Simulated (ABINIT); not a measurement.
RhN:

```
Rh N
1.0
     2.66640    0.00000    0.00000
     0.00000    2.66640    0.00000
     0.00000    0.00000    2.66640
Rh N
1 1
Direct
  0.00000 0.00000 0.00000
  0.50000 0.50000 0.50000
```

The cell comes from a database or a generator and needn't be the stable form of this composition.

Base run:

```yaml
Program: ABINIT 10.8.3 (patched build)
Functional: r2SCAN
Potentials_or_basis: JTH PAW PBE v2.0
Cutoff: 707 eV
k_mesh: 7 × 7 × 7
Occupations: gaussian, width 0.05 eV
Spin: collinear spin, ferromagnetic start
Starting_moments: "[4.0, 0.0] μB"
Hubbard_terms: Rh d U = 1 eV
```

Its results: band gap on the k mesh none (metal or under the smearing width); pressure 13.9 GPa; net moment 0.93 μB per cell; site moments Rh +0.76; N +0.11 μB.

Problem. The run is repeated on the same cell with these changes: hubbard terms from Rh d U = 1 eV to Rh d U = 6 eV. What comes out?

Solution. Band gap on the k mesh none (metal or under the smearing width); pressure 45.0 GPa; net moment 2.00 μB per cell; site moments Rh +2.10; N -0.08 μB.

Caveats: the PAW data sets were made with another functional, which shifts forces and pressure a little; the moment fell far below its start of 4 μB, so a state of higher moment may lie lower in energy (some runs); the pressure on the cell as given is tens of GPa (some runs).

Cost: of two timed runs behind this (r2SCAN+U single point; inputs of 2 atoms), the shorter needed 95 s of wall time and the longer 3.1 min, on one thread of Arm Neoverse V2. Launch command: `abinit run.abi > log 2>&1`. The hosts were shared with other jobs, which can slow a run.
